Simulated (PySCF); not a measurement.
# SnI⁺: changing the method, part 2 of 3

PySCF 2.14.0; each run moves one setting of the base script, with the edits that it forces. Earlier steps stand in the parts before.

## (3) Geometry optimisation

Edit 1 changes step after the SCF: casci → optimize.

Contents of input.py:

```python
from pyscf import gto, scf
from pyscf.geomopt.geometric_solver import optimize

mol = gto.M(
    atom='Sn 0 0 0; I 0 0 2.898',
    basis='lanl2dz',
    ecp={'Sn': 'lanl2dz', 'I': 'lanl2dz'},
    charge=1,
    spin=0,
    verbose=4,
)
mf = scf.RHF(mol)
mf.kernel()
mol_eq = optimize(mf, maxsteps=30)
print('optimised geometry (angstrom)')
print(mol_eq.tostring('raw'))
print('orbital energies (hartree):', mf.mo_energy[..., max(0, mol.nelec[1]-3):mol.nelec[0]+3].round(4))
```

Command:

```
$ python input.py
```

What it wrote:

```text
PySCF version 2.14.0

[INPUT] verbose = 4
[INPUT] num. atoms = 2
[INPUT] num. electrons = 10
[INPUT] charge = 1
[INPUT] spin (= nelec alpha-beta = 2S) = 0
[INPUT] symmetry False subgroup None
[INPUT] Mole.unit = angstrom
[INPUT] Symbol           X                Y                Z      unit          X                Y                Z       unit  Magmom
[INPUT]  1 Sn     0.000000000000   0.000000000000   0.000000000000 AA    0.000000000000   0.000000000000   0.000000000000 Bohr   0.0
[INPUT]  2 I      0.000000000000   0.000000000000   2.898000000000 AA    0.000000000000   0.000000000000   5.476426308990 Bohr   0.0

nuclear repulsion = 5.11282329391304
number of shells = 8
number of NR pGTOs = 24
number of NR cGTOs = 16
basis = lanl2dz
ecp = {'Sn': 'lanl2dz', 'I': 'lanl2dz'}

******** <class 'pyscf.scf.hf.RHF'> ********
method = RHF
initial guess = minao
damping factor = 0
level_shift factor = 0
DIIS = <class 'pyscf.scf.diis.CDIIS'>
diis_start_cycle = 1
diis_space = 8
diis_damp = 0
SCF conv_tol = 1e-09
SCF conv_tol_grad = None
SCF max_cycles = 50
direct_scf = True
direct_scf_tol = 1e-13
Set gradient conv threshold to 3.16228e-05
Initial guess from minao.
init E= -3.80043895289039
  HOMO = -0.124145293299201  LUMO = 0.0512134908166027  gap/eV = 4.77176
cycle= 1 E= -14.1107387951589  delta_E= -10.3  |g|= 0.465  |ddm|= 4.15
  HOMO = -0.491138665361866  LUMO = -0.304152666481752  gap/eV = 5.08815
cycle= 2 E= -14.160194347499  delta_E= -0.0495  |g|= 0.15  |ddm|= 0.723
  HOMO = -0.57300986655408  LUMO = -0.247397078405244  gap/eV = 8.86038
cycle= 3 E= -14.1722439038014  delta_E= -0.012  |g|= 0.0534  |ddm|= 0.291
  HOMO = -0.548493148226605  LUMO = -0.254282372852889  gap/eV = 8.00588
cycle= 4 E= -14.1742946729207  delta_E= -0.00205  |g|= 0.00828  |ddm|= 0.0873
  HOMO = -0.550578730182855  LUMO = -0.252428561506341  gap/eV = 8.11308
cycle= 5 E= -14.1744912299819  delta_E= -0.000197  |g|= 0.00298  |ddm|= 0.0369
  HOMO = -0.550348743698289  LUMO = -0.252311283821748  gap/eV = 8.11001
cycle= 6 E= -14.1745236443752  delta_E= -3.24e-05  |g|= 0.000268  |ddm|= 0.0215
  HOMO = -0.550468130519034  LUMO = -0.252313786885163  gap/eV = 8.11319
cycle= 7 E= -14.1745237162394  delta_E= -7.19e-08  |g|= 2.06e-05  |ddm|= 0.000893
  HOMO = -0.550476216588284  LUMO = -0.252303200310286  gap/eV = 8.11370
cycle= 8 E= -14.1745237166722  delta_E= -4.33e-10  |g|= 2.07e-06  |ddm|= 8.04e-05
  HOMO = -0.550476507163798  LUMO = -0.252303456161854  gap/eV = 8.11370
Extra cycle  E= -14.1745237166762  delta_E= -4.04e-12  |g|= 1.08e-06  |ddm|= 5.78e-06
converged SCF energy = -14.1745237166762
Create scanner for <class 'pyscf.grad.rhf.Gradients'>
Create scanner for <class 'pyscf.scf.hf.RHF'>
input.py

Current date and time:

#|     Arguments passed to driver run_optimizer():      |#
logIni                    <dir>
maxiter                   30
----------------------------------------------------------
Custom engine selected.
Bonds will be generated from interatomic distances less than 1.20 times sum of covalent radii
6 internal coordinates being used (instead of 6 Cartesians)
Internal coordinate system (atoms numbered from 1):
Distance 1-2
Translation-X 1-2
Translation-Y 1-2
Translation-Z 1-2
Rotation-A 1-2
Rotation-B 1-2
Rotation-C 1-2
> ===== Optimization Info: ====
> Job type: Energy minimization
> Maximum number of optimization cycles: 30
> Initial / maximum trust radius (Angstrom): 0.100 / 0.300
> Convergence Criteria:
> Will converge when all 5 criteria are reached:
>  |Delta-E| < 1.00e-06
>  RMS-Grad  < 3.00e-04
>  Max-Grad  < 4.50e-04
>  RMS-Disp  < 1.20e-03
>  Max-Disp  < 1.80e-03
> === End Optimization Info ===

Geometry optimization cycle 1
Cartesian coordinates (Angstrom)
 Atom        New coordinates             dX        dY        dZ
  Sn   0.000000   0.000000   0.000000    0.000000  0.000000  0.000000
   I   0.000000   0.000000   2.898000    0.000000  0.000000  0.000000

WARN: Mole.unit (angstrom) is changed to Bohr

New geometry
   1 Sn     0.000000000000   0.000000000000   0.000000000000 AA    0.000000000000   0.000000000000   0.000000000000 Bohr
   2 I      0.000000000000   0.000000000000   2.898000000000 AA    0.000000000000   0.000000000000   5.476426308990 Bohr

******** <class 'pyscf.scf.hf.RHF_Scanner'> ********
method = RHF_Scanner
initial guess = minao
damping factor = 0
level_shift factor = 0
DIIS = <class 'pyscf.scf.diis.CDIIS'>
diis_start_cycle = 1
diis_space = 8
diis_damp = 0
SCF conv_tol = 1e-09
SCF conv_tol_grad = None
SCF max_cycles = 50
direct_scf = True
direct_scf_tol = 1e-13
Set gradient conv threshold to 3.16228e-05
init E= -14.1745237166762
  HOMO = -0.550475871849106  LUMO = -0.252303805813485  gap/eV = 8.11368
cycle= 1 E= -14.1745237166773  delta_E= -1.05e-12  |g|= 5.38e-07  |ddm|= 2.73e-06
  HOMO = -0.550476255154828  LUMO = -0.252303623369083  gap/eV = 8.11369
Extra cycle  E= -14.1745237166776  delta_E= -3.45e-13  |g|= 3.24e-07  |ddm|= 1.36e-06
converged SCF energy = -14.1745237166776

******** <class 'pyscf.grad.rhf.Gradients_Scanner'> for <class 'pyscf.scf.hf.RHF_Scanner'> ********
unit = Eh/Bohr
--------------- RHF_Scanner gradients ---------------
         x                y                z
0 Sn    -0.0000000000    -0.0000000000    -0.0313304470
1 I     0.0000000000     0.0000000000     0.0313304470
----------------------------------------------
cycle 1: E = -14.1745237167  dE = -14.1745  norm(grad) = 0.0443079
Step    0 : Gradient = 3.133e-02/3.133e-02 (rms/max) Energy = -14.1745237167
Hessian Eigenvalues: 4.37913e-02 5.00000e-02 5.00000e-02 ... 5.00000e-02 5.00000e-02 5.00000e-02

Geometry optimization cycle 2
Cartesian coordinates (Angstrom)
 Atom        New coordinates             dX        dY        dZ
  Sn   0.000000   0.000000   0.100000    0.000000  0.000000  0.100000
   I  -0.000000  -0.000000   2.798000   -0.000000 -0.000000 -0.100000
New geometry
   1 Sn     0.000000000000   0.000000000000   0.100000000003 AA    0.000000000000   0.000000000000   0.188972612463 Bohr
   2 I     -0.000000000000  -0.000000000000   2.797999999997 AA   -0.000000000000  -0.000000000000   5.287453696527 Bohr

******** <class 'pyscf.scf.hf.RHF_Scanner'> ********
method = RHF_Scanner
initial guess = minao
damping factor = 0
level_shift factor = 0
DIIS = <class 'pyscf.scf.diis.CDIIS'>
diis_start_cycle = 1
diis_space = 8
diis_damp = 0
SCF conv_tol = 1e-09
SCF conv_tol_grad = None
SCF max_cycles = 50
direct_scf = True
direct_scf_tol = 1e-13
Set gradient conv threshold to 3.16228e-05
init E= -14.234633254852
  HOMO = -0.553047598043764  LUMO = -0.23412595342038  gap/eV = 8.67830
cycle= 1 E= -14.1811327062551  delta_E= 0.0535  |g|= 0.0304  |ddm|= 0.131
  HOMO = -0.578419078475085  LUMO = -0.241737462552209  gap/eV = 9.16157
cycle= 2 E= -14.1816419946486  delta_E= -0.000509  |g|= 0.012  |ddm|= 0.0715
  HOMO = -0.570430234849119  LUMO = -0.244061278144973  gap/eV = 8.88095
cycle= 3 E= -14.1817480601268  delta_E= -0.000106  |g|= 0.00297  |ddm|= 0.0207
  HOMO = -0.570390613693311  LUMO = -0.243491885036625  gap/eV = 8.89537
cycle= 4 E= -14.181763435407  delta_E= -1.54e-05  |g|= 0.00128  |ddm|= 0.0095
  HOMO = -0.570289601416986  LUMO = -0.243710009365991  gap/eV = 8.88668
cycle= 5 E= -14.1817680669317  delta_E= -4.63e-06  |g|= 0.000156  |ddm|= 0.00764
  HOMO = -0.570321305772089  LUMO = -0.243699729838945  gap/eV = 8.88783
cycle= 6 E= -14.1817681028047  delta_E= -3.59e-08  |g|= 1.33e-05  |ddm|= 0.000649
  HOMO = -0.570324255666661  LUMO = -0.243697854662262  gap/eV = 8.88796
cycle= 7 E= -14.1817681030052  delta_E= -2.01e-10  |g|= 8.32e-07  |ddm|= 5.52e-05
  HOMO = -0.570324005105456  LUMO = -0.243698126522333  gap/eV = 8.88794
Extra cycle  E= -14.1817681030058  delta_E= -5.15e-13  |g|= 2.12e-07  |ddm|= 2.24e-06
converged SCF energy = -14.1817681030058

******** <class 'pyscf.grad.rhf.Gradients_Scanner'> for <class 'pyscf.scf.hf.RHF_Scanner'> ********
unit = Eh/Bohr
--------------- RHF_Scanner gradients ---------------
         x                y                z
0 Sn     0.0000000000     0.0000000000    -0.0035707135
1 I    -0.0000000000    -0.0000000000     0.0035707135
----------------------------------------------
cycle 2: E = -14.181768103  dE = -0.00724439  norm(grad) = 0.00504975
Step    1 : Displace = 1.000e-01/1.000e-01 (rms/max) Trust = 1.000e-01 (=) Grad = 3.571e-03/3.571e-03 (rms/max) E (change) = -14.1817681030 (-7.244e-03) Quality = 0.831
Hessian Eigenvalues: 5.00000e-02 5.00000e-02 5.00000e-02 ... 5.00000e-02 5.00000e-02 7.34491e-02

Geometry optimization cycle 3
Cartesian coordinates (Angstrom)
 Atom        New coordinates             dX        dY        dZ
  Sn  -0.000000   0.000000   0.112863   -0.000000  0.000000  0.012863
   I   0.000000  -0.000000   2.785137    0.000000 -0.000000 -0.012863
New geometry
   1 Sn    -0.000000000000   0.000000000000   0.112862924420 AA   -0.000000000000   0.000000000000   0.213280016771 Bohr
   2 I      0.000000000000  -0.000000000000   2.785137075580 AA    0.000000000000  -0.000000000000   5.263146292219 Bohr

******** <class 'pyscf.scf.hf.RHF_Scanner'> ********
method = RHF_Scanner
initial guess = minao
damping factor = 0
level_shift factor = 0
DIIS = <class 'pyscf.scf.diis.CDIIS'>
diis_start_cycle = 1
diis_space = 8
diis_damp = 0
SCF conv_tol = 1e-09
SCF conv_tol_grad = None
SCF max_cycles = 50
direct_scf = True
direct_scf_tol = 1e-13
Set gradient conv threshold to 3.16228e-05
init E= -14.1890387136002
  HOMO = -0.570829257478375  LUMO = -0.24129320142822  gap/eV = 8.96713
cycle= 1 E= -14.1818029844908  delta_E= 0.00724  |g|= 0.00441  |ddm|= 0.0186
  HOMO = -0.574321682532959  LUMO = -0.242170769092835  gap/eV = 9.03829
cycle= 2 E= -14.1818130633777  delta_E= -1.01e-05  |g|= 0.00183  |ddm|= 0.0103
  HOMO = -0.573177722234719  LUMO = -0.242516977452602  gap/eV = 8.99774
cycle= 3 E= -14.1818153572314  delta_E= -2.29e-06  |g|= 0.000356  |ddm|= 0.00303
  HOMO = -0.573163792701446  LUMO = -0.242442132912404  gap/eV = 8.99939
cycle= 4 E= -14.1818155667129  delta_E= -2.09e-07  |g|= 0.000153  |ddm|= 0.00112
  HOMO = -0.573151872639808  LUMO = -0.242465299112661  gap/eV = 8.99844
cycle= 5 E= -14.1818156303187  delta_E= -6.36e-08  |g|= 1.94e-05  |ddm|= 0.00089
  HOMO = -0.573155857257609  LUMO = -0.242464439715648  gap/eV = 8.99857
cycle= 6 E= -14.1818156309224  delta_E= -6.04e-10  |g|= 1.83e-06  |ddm|= 8.41e-05
  HOMO = -0.573156452321656  LUMO = -0.242464062083561  gap/eV = 8.99860
Extra cycle  E= -14.1818156309251  delta_E= -2.66e-12  |g|= 5.78e-07  |ddm|= 5.07e-06
converged SCF energy = -14.1818156309251

******** <class 'pyscf.grad.rhf.Gradients_Scanner'> for <class 'pyscf.scf.hf.RHF_Scanner'> ********
unit = Eh/Bohr
--------------- RHF_Scanner gradients ---------------
         x                y                z
0 Sn    -0.0000000000     0.0000000000     0.0016937884
1 I     0.0000000000    -0.0000000000    -0.0016937884
----------------------------------------------
cycle 3: E = -14.1818156309  dE = -4.75279e-05  norm(grad) = 0.00239538
Step    2 : Displace = 1.286e-02/1.286e-02 (rms/max) Trust = 1.414e-01 (+) Grad = 1.694e-03/1.694e-03 (rms/max) E (change) = -14.1818156309 (-4.753e-05) Quality = 0.548
Hessian Eigenvalues: 5.00000e-02 5.00000e-02 5.00000e-02 ... 5.00000e-02 5.00000e-02 1.08290e-01

Geometry optimization cycle 4
Cartesian coordinates (Angstrom)
 Atom        New coordinates             dX        dY        dZ
  Sn  -0.000000  -0.000000   0.108724    0.000000 -0.000000 -0.004138
   I   0.000000   0.000000   2.789276   -0.000000  0.000000  0.004138
New geometry
   1 Sn    -0.000000000000  -0.000000000000   0.108724437579 AA   -0.000000000000  -0.000000000000   0.205459410072 Bohr
   2 I      0.000000000000   0.000000000000   2.789275562421 AA    0.000000000000   0.000000000000   5.270966898917 Bohr

******** <class 'pyscf.scf.hf.RHF_Scanner'> ********
method = RHF_Scanner
initial guess = minao
damping factor = 0
level_shift factor = 0
DIIS = <class 'pyscf.scf.diis.CDIIS'>
diis_start_cycle = 1
diis_space = 8
diis_damp = 0
SCF conv_tol = 1e-09
SCF conv_tol_grad = None
SCF max_cycles = 50
direct_scf = True
direct_scf_tol = 1e-13
Set gradient conv threshold to 3.16228e-05
init E= -14.179502798076
  HOMO = -0.572989481170958  LUMO = -0.243237869867394  gap/eV = 8.97300
cycle= 1 E= -14.1818270708378  delta_E= -0.00232  |g|= 0.00143  |ddm|= 0.00606
  HOMO = -0.571857150551125  LUMO = -0.242962174597272  gap/eV = 8.94969
cycle= 2 E= -14.1818281317495  delta_E= -1.06e-06  |g|= 0.000602  |ddm|= 0.00336
  HOMO = -0.572230392866265  LUMO = -0.242847386593346  gap/eV = 8.96297
cycle= 3 E= -14.181828380112  delta_E= -2.48e-07  |g|= 0.000114  |ddm|= 0.000996
  HOMO = -0.572235422806558  LUMO = -0.242871323433778  gap/eV = 8.96245
cycle= 4 E= -14.1818284017573  delta_E= -2.16e-08  |g|= 4.94e-05  |ddm|= 0.000358
  HOMO = -0.572239374038361  LUMO = -0.242863822205802  gap/eV = 8.96277
cycle= 5 E= -14.1818284084201  delta_E= -6.66e-09  |g|= 6.26e-06  |ddm|= 0.000288
  HOMO = -0.572238094098608  LUMO = -0.242864077850549  gap/eV = 8.96272
cycle= 6 E= -14.1818284084845  delta_E= -6.44e-11  |g|= 5.98e-07  |ddm|= 2.74e-05
  HOMO = -0.572237893369371  LUMO = -0.242864205522571  gap/eV = 8.96271
Extra cycle  E= -14.1818284084848  delta_E= -2.74e-13  |g|= 1.9e-07  |ddm|= 1.65e-06
converged SCF energy = -14.1818284084848

******** <class 'pyscf.grad.rhf.Gradients_Scanner'> for <class 'pyscf.scf.hf.RHF_Scanner'> ********
unit = Eh/Bohr
--------------- RHF_Scanner gradients ---------------
         x                y                z
0 Sn    -0.0000000000    -0.0000000000    -0.0000515705
1 I     0.0000000000     0.0000000000     0.0000515705
----------------------------------------------
cycle 4: E = -14.1818284085  dE = -1.27776e-05  norm(grad) = 7.29317e-05
Step    3 : Displace = 4.138e-03/4.138e-03 (rms/max) Trust = 1.414e-01 (=) Grad = 5.157e-05/5.157e-05 (rms/max) E (change) = -14.1818284085 (-1.278e-05) Quality = 0.965
Hessian Eigenvalues: 5.00000e-02 5.00000e-02 5.00000e-02 ... 5.00000e-02 5.00000e-02 1.11587e-01

Geometry optimization cycle 5
Cartesian coordinates (Angstrom)
 Atom        New coordinates             dX        dY        dZ
  Sn  -0.000000  -0.000000   0.108847    0.000000  0.000000  0.000122
   I   0.000000   0.000000   2.789153   -0.000000 -0.000000 -0.000122
New geometry
   1 Sn    -0.000000000000  -0.000000000000   0.108846718310 AA   -0.000000000000  -0.000000000000   0.205690487163 Bohr
   2 I      0.000000000000   0.000000000000   2.789153281690 AA    0.000000000000   0.000000000000   5.270735821826 Bohr

******** <class 'pyscf.scf.hf.RHF_Scanner'> ********
method = RHF_Scanner
initial guess = minao
damping factor = 0
level_shift factor = 0
DIIS = <class 'pyscf.scf.diis.CDIIS'>
diis_start_cycle = 1
diis_space = 8
diis_damp = 0
SCF conv_tol = 1e-09
SCF conv_tol_grad = None
SCF max_cycles = 50
direct_scf = True
direct_scf_tol = 1e-13
Set gradient conv threshold to 3.16228e-05
init E= -14.1818970355693
  HOMO = -0.572242844097277  LUMO = -0.24284130544878  gap/eV = 8.96347
cycle= 1 E= -14.1818284193953  delta_E= 6.86e-05  |g|= 4.21e-05  |ddm|= 0.000178
  HOMO = -0.572276184056416  LUMO = -0.242849522385554  gap/eV = 8.96416
cycle= 2 E= -14.1818284203122  delta_E= -9.17e-10  |g|= 1.76e-05  |ddm|= 9.86e-05
  HOMO = -0.572261093316522  LUMO = -0.242854147086095  gap/eV = 8.96362
Extra cycle  E= -14.1818284204908  delta_E= -1.79e-10  |g|= 8.89e-06  |ddm|= 4.02e-05
converged SCF energy = -14.1818284204908

******** <class 'pyscf.grad.rhf.Gradients_Scanner'> for <class 'pyscf.scf.hf.RHF_Scanner'> ********
unit = Eh/Bohr
--------------- RHF_Scanner gradients ---------------
         x                y                z
0 Sn     0.0000000000    -0.0000000000    -0.0000019083
1 I    -0.0000000000     0.0000000000     0.0000019083
----------------------------------------------
cycle 5: E = -14.1818284205  dE = -1.20059e-08  norm(grad) = 2.69876e-06
Step    4 : Displace = 1.223e-04/1.223e-04 (rms/max) Trust = 2.000e-01 (+) Grad = 1.908e-06/1.908e-06 (rms/max) E (change) = -14.1818284205 (-1.201e-08) Quality = 1.007
Hessian Eigenvalues: 5.00000e-02 5.00000e-02 5.00000e-02 ... 5.00000e-02 5.00000e-02 1.11587e-01
Converged! =D

    #| If this code has benefited your research, please support us by citing: |#
    #| Wang, L.-P.; Song, C.C. (2016) "Geometry optimization made simple with |#
    #| translation and rotation coordinates", J. Chem, Phys. 144, 214108.     |#
    #|                                     |#
optimised geometry (angstrom)
Sn         -0.00000000       -0.00000000        0.10884672
I           0.00000000        0.00000000        2.78915328
orbital energies (hartree): [-0.5634 -0.5505 -0.5505 -0.2523 -0.2523 -0.178 ]
```

It took 1.3 s on 1 thread, shared host.

Outcome: at the starting geometry E(SCF) = -14.174524 Eh (no change), 8 cycles, optimised bond 2.680 Å in 5 steps; the optimisation lowers the energy by 0.199 eV.

Relaxation path:

```tsv
step	energy from step 1 (hartree)
1	0.000000
2	-0.007244
3	-0.007292
4	-0.007305
5	-0.007305
```

The bond:

```tsv
bond	before (Å)	after (Å)	change (Å)
Sn1–I2	2.898	2.680	-0.218
```

## (4) Population analysis

Edit 2 changes step after the SCF: casci → analyze.

Contents of input.py:

```python
from pyscf import gto, scf

mol = gto.M(
    atom='Sn 0 0 0; I 0 0 2.898',
    basis='lanl2dz',
    ecp={'Sn': 'lanl2dz', 'I': 'lanl2dz'},
    charge=1,
    spin=0,
    verbose=4,
)
mf = scf.RHF(mol)
mf.kernel()
mf.mulliken_pop()
mf.dip_moment()
print('orbital energies (hartree):', mf.mo_energy[..., max(0, mol.nelec[1]-3):mol.nelec[0]+3].round(4))
```

Command:

```
$ python input.py
```

What it wrote:

```text
PySCF version 2.14.0

[INPUT] verbose = 4
[INPUT] num. atoms = 2
[INPUT] num. electrons = 10
[INPUT] charge = 1
[INPUT] spin (= nelec alpha-beta = 2S) = 0
[INPUT] symmetry False subgroup None
[INPUT] Mole.unit = angstrom
[INPUT] Symbol           X                Y                Z      unit          X                Y                Z       unit  Magmom
[INPUT]  1 Sn     0.000000000000   0.000000000000   0.000000000000 AA    0.000000000000   0.000000000000   0.000000000000 Bohr   0.0
[INPUT]  2 I      0.000000000000   0.000000000000   2.898000000000 AA    0.000000000000   0.000000000000   5.476426308990 Bohr   0.0

nuclear repulsion = 5.11282329391304
number of shells = 8
number of NR pGTOs = 24
number of NR cGTOs = 16
basis = lanl2dz
ecp = {'Sn': 'lanl2dz', 'I': 'lanl2dz'}

******** <class 'pyscf.scf.hf.RHF'> ********
method = RHF
initial guess = minao
damping factor = 0
level_shift factor = 0
DIIS = <class 'pyscf.scf.diis.CDIIS'>
diis_start_cycle = 1
diis_space = 8
diis_damp = 0
SCF conv_tol = 1e-09
SCF conv_tol_grad = None
SCF max_cycles = 50
direct_scf = True
direct_scf_tol = 1e-13
Set gradient conv threshold to 3.16228e-05
Initial guess from minao.
init E= -3.80043895289039
  HOMO = -0.124145293299201  LUMO = 0.0512134908166027  gap/eV = 4.77176
cycle= 1 E= -14.1107387951589  delta_E= -10.3  |g|= 0.465  |ddm|= 4.15
  HOMO = -0.491138665361866  LUMO = -0.304152666481752  gap/eV = 5.08815
cycle= 2 E= -14.160194347499  delta_E= -0.0495  |g|= 0.15  |ddm|= 0.723
  HOMO = -0.57300986655408  LUMO = -0.247397078405244  gap/eV = 8.86038
cycle= 3 E= -14.1722439038014  delta_E= -0.012  |g|= 0.0534  |ddm|= 0.291
  HOMO = -0.548493148226605  LUMO = -0.254282372852889  gap/eV = 8.00588
cycle= 4 E= -14.1742946729207  delta_E= -0.00205  |g|= 0.00828  |ddm|= 0.0873
  HOMO = -0.550578730182855  LUMO = -0.252428561506341  gap/eV = 8.11308
cycle= 5 E= -14.1744912299819  delta_E= -0.000197  |g|= 0.00298  |ddm|= 0.0369
  HOMO = -0.550348743698289  LUMO = -0.252311283821748  gap/eV = 8.11001
cycle= 6 E= -14.1745236443752  delta_E= -3.24e-05  |g|= 0.000268  |ddm|= 0.0215
  HOMO = -0.550468130519034  LUMO = -0.252313786885163  gap/eV = 8.11319
cycle= 7 E= -14.1745237162394  delta_E= -7.19e-08  |g|= 2.06e-05  |ddm|= 0.000893
  HOMO = -0.550476216588284  LUMO = -0.252303200310286  gap/eV = 8.11370
cycle= 8 E= -14.1745237166722  delta_E= -4.33e-10  |g|= 2.07e-06  |ddm|= 8.04e-05
  HOMO = -0.550476507163798  LUMO = -0.252303456161854  gap/eV = 8.11370
Extra cycle  E= -14.1745237166762  delta_E= -4.04e-12  |g|= 1.08e-06  |ddm|= 5.78e-06
converged SCF energy = -14.1745237166762
 ** Mulliken pop  **
pop of  0 Sn 5s           0.48698
pop of  0 Sn 6s           1.50366
pop of  0 Sn 5px          0.05947
pop of  0 Sn 5py          0.05947
pop of  0 Sn 5pz          0.52329
pop of  0 Sn 6px          0.06551
pop of  0 Sn 6py          0.06551
pop of  0 Sn 6pz          0.13865
pop of  1 I 5s            0.73103
pop of  1 I 6s            1.26652
pop of  1 I 5px           0.97777
pop of  1 I 5py           0.97777
pop of  1 I 5pz           0.75012
pop of  1 I 6px           0.89725
pop of  1 I 6py           0.89725
pop of  1 I 6pz           0.59975
 ** Mulliken atomic charges  **
charge of    0Sn =      1.09746
charge of    1I =     -0.09746

WARN: System has nonzero charge 1; the dipole moment is origin-dependent.
Location of origin: [0. 0. 0.]

Dipole moment(X, Y, Z, Debye): -0.00000,  0.00000, -0.69648
orbital energies (hartree): [-0.5634 -0.5505 -0.5505 -0.2523 -0.2523 -0.178 ]
```

Wall time 0.51 s (1 thread, shared host).

Result: E(SCF) = -14.174524 Eh (no change), 8 cycles.

(Part 2 of 3 ends here.)
